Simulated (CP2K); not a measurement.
**SiNH4O2 (SMILES N[Si](O)O) at GFN1-xTB**

Aim: the energy change on altering one bond length of SiNH4O2 at GFN1-xTB, from 2 runs. 

Program for the calculation: CP2K 2026.2.

## (1) The system as given

The species is SiNH4O2 (8 atoms), meant as a doublet with charge 0. SMILES: `N[Si](O)O`. The coordinates come from a PBE0-D4/def2-TZVP relaxation. This is one conformer, not always the lowest.

Bond lengths: N1–Si2 1.700 Å, Si2–O3 1.651 Å, Si2–O4 1.651 Å, N1–H5 1.006 Å, N1–H6 1.006 Å, O3–H7 0.958 Å, O4–H8 0.958 Å. Angles: N1–Si2–O3 104.3°, N1–Si2–O4 104.3°, O3–Si2–O4 116.1°, Si2–N1–H5 120.9°, Si2–N1–H6 120.9°, Si2–O3–H7 115.7°, Si2–O4–H8 115.7°, H5–N1–H6 112.9°.

## (2) A single-point energy at GFN1-xTB

Input file molecule.inp:

```
&global
    project_name molecule
    run_type ENERGY
    print_level MEDIUM
&end

&force_eval
    method QS
    &dft
        charge 0
        multiplicity 2
        uks T
        &qs
            method XTB
            eps_default 1.0E-10
            &xtb
                gfn_type 1
                check_atomic_charges F
            &end
        &end
        &poisson
            periodic NONE
            poisson_solver ANALYTIC
        &end
        &scf
            scf_guess ATOMIC
            eps_scf 1.0E-07
            max_scf 50
            &ot ON
                minimizer DIIS
                preconditioner FULL_ALL
            &end
            &outer_scf
                eps_scf 1.0E-07
                max_scf 8
            &end
        &end
        &print
            &moments
                periodic F
                reference COM
                max_moment 1
            &end
            &mo_cubes
                nlumo 3
                nhomo -1
                write_cube F
            &end
            &hirshfeld OFF
            &end
        &end
    &end
    &subsys
        &cell
            abc [angstrom] 11.7 12.3 8.7
            periodic NONE
        &end
        &coord
            SCALED T
            N    0.42464530   0.60613821   0.52050000
            Si   0.47541453   0.48332520   0.46241954
            O    0.60751709   0.47969106   0.52892529
            O    0.38545726   0.39461789   0.53758046
            H    0.47329487   0.67337398   0.51312069
            H    0.34040598   0.62243089   0.51833908
            H    0.65959402   0.43418699   0.47335057
            H    0.37922650   0.32662602   0.48446552
        &end
    &end
&end
```

Run with:

```bash
$ OMP_NUM_THREADS=1 cp2k.psmp -i molecule.inp -o molecule.out
```

Log:

```text
CP2K| version string:                                       CP2K version 2026.2
[...]
 GLOBAL| Method name                                                        CP2K
[...]
 GLOBAL| Run type                                                         ENERGY
[...]
                             - Atoms:                                          8
[...]
                             - Spherical basis functions:                     29
[...]
 Number of electrons:                                                         13
[...]
     1 OT DIIS     0.15E+00    0.1     0.08319200       -16.4853859830 -1.65E+01
[...]
    19 OT DIIS     0.15E+00    0.1     0.00000005       -16.7076918776 -1.10E-12
  *** SCF run converged in    19 steps ***
[...]
 TB_DIPOLE| Moment [Debye]          0.13131480      -0.52283953      -2.80170824
 TB_DIPOLE| Derivative [a.u.]       0.00000000       0.00000000       0.00000000
[...]
 ENERGY| Total FORCE_EVAL ( QS ) energy [hartree]            -16.707691877558322
[...]
```

Wall time 3.6 s (1 thread of AMD EPYC, shared host); peak memory 0.21 GiB.

## (3) The distorted shape at the same level

Input file run.inp:

```
&GLOBAL
  PROJECT_NAME run
  RUN_TYPE ENERGY
  PRINT_LEVEL MEDIUM
&END GLOBAL

&FORCE_EVAL
  METHOD QUICKSTEP
  &DFT
    CHARGE 0
    MULTIPLICITY 2
    UKS T
    &QS
      METHOD XTB
      EPS_DEFAULT 1.0E-10
      &XTB
        GFN_TYPE 1
        CHECK_ATOMIC_CHARGES F
      &END XTB
    &END QS
    ! cluster boundary conditions
    &POISSON
      PERIODIC NONE
      POISSON_SOLVER ANALYTIC
    &END POISSON
    &SCF
      SCF_GUESS ATOMIC
      EPS_SCF 1.0E-07
      MAX_SCF 50
      &OT ON
        MINIMIZER DIIS
        PRECONDITIONER FULL_ALL
      &END OT
      &OUTER_SCF
        EPS_SCF 1.0E-07
        MAX_SCF 8
      &END OUTER_SCF
    &END SCF
    ! extra output
    &PRINT
      &MOMENTS
        PERIODIC F
        REFERENCE COM
        MAX_MOMENT 1
      &END MOMENTS
      &MO_CUBES
        NLUMO 3
        NHOMO -1
        WRITE_CUBE F
      &END MO_CUBES
      &HIRSHFELD OFF
      &END HIRSHFELD
    &END PRINT
  &END DFT
  &SUBSYS
    &CELL
      ABC [angstrom] 11.9 12.3 8.7
      PERIODIC NONE
    &END CELL
    &COORD
      SCALED T
      N    0.43212210   0.60613821   0.52050000
      Si   0.48203807   0.48332520   0.46241954
      O    0.61192042   0.47969106   0.52892529
      O    0.39359269   0.39461789   0.53758046
      H    0.47995403   0.67337398   0.51312069
      H    0.33687790   0.62487423   0.51801506
      H    0.66312210   0.43418699   0.47335057
      H    0.38746664   0.32662602   0.48446552
    &END COORD
  &END SUBSYS
&END FORCE_EVAL
```

Run with:

```bash
$ OMP_NUM_THREADS=1 cp2k.psmp -i run.inp > run.out 2>&1
```

Log:

```text
CP2K| version string:                                       CP2K version 2026.2
[...]
 GLOBAL| Method name                                                        CP2K
[...]
 GLOBAL| Run type                                                         ENERGY
[...]
                             - Atoms:                                          8
[...]
                             - Spherical basis functions:                     29
[...]
 Number of electrons:                                                         13
[...]
     1 OT DIIS     0.15E+00    0.1     0.08293128       -16.4685045584 -1.65E+01
[...]
    20 OT DIIS     0.15E+00    0.1     0.00000006       -16.6945480836 -1.62E-12
  *** SCF run converged in    20 steps ***
[...]
 TB_DIPOLE| Moment [Debye]          0.09544921      -0.48509496      -2.79693160
 TB_DIPOLE| Derivative [a.u.]       0.00000000       0.00000000       0.00000000
[...]
 ENERGY| Total FORCE_EVAL ( QS ) energy [hartree]            -16.694548083614702
[...]
```

It took 3.6 s on 1 thread of AMD EPYC, shared host; peak memory 0.22 GiB.

## (4) Summary of results

Level: GFN1-xTB.

```
                                                         quantity         value
                                        first shape: total energy  -16.70769 Eh
           first shape: dipole moment (from atomic charges alone)        2.85 D
                  first shape: HOMO energy (highest over α and β)      -8.12 eV
                                   first shape: dispersion energy  -5.42 kJ/mol
                                    distorted shape: total energy  -16.69455 Eh
       distorted shape: dipole moment (from atomic charges alone)        2.84 D
              distorted shape: HOMO energy (highest over α and β)      -8.10 eV
                               distorted shape: dispersion energy  -5.41 kJ/mol
energy change with the N1–H6 bond stretched from 1.006 to 1.157 Å      0.358 eV
```

What this shows: With the N1–H6 bond stretched from 1.006 to 1.157 Å the energy rises by 0.36 eV (8.2 kcal/mol). The first shape isn't relaxed at this level, so the change isn't measured from a minimum. The dipole (first shape) comes from point charges on the atoms alone, without atomic dipoles, so it is partial. The dipole (distorted shape) comes from point charges on the atoms alone, without atomic dipoles, so it is partial.
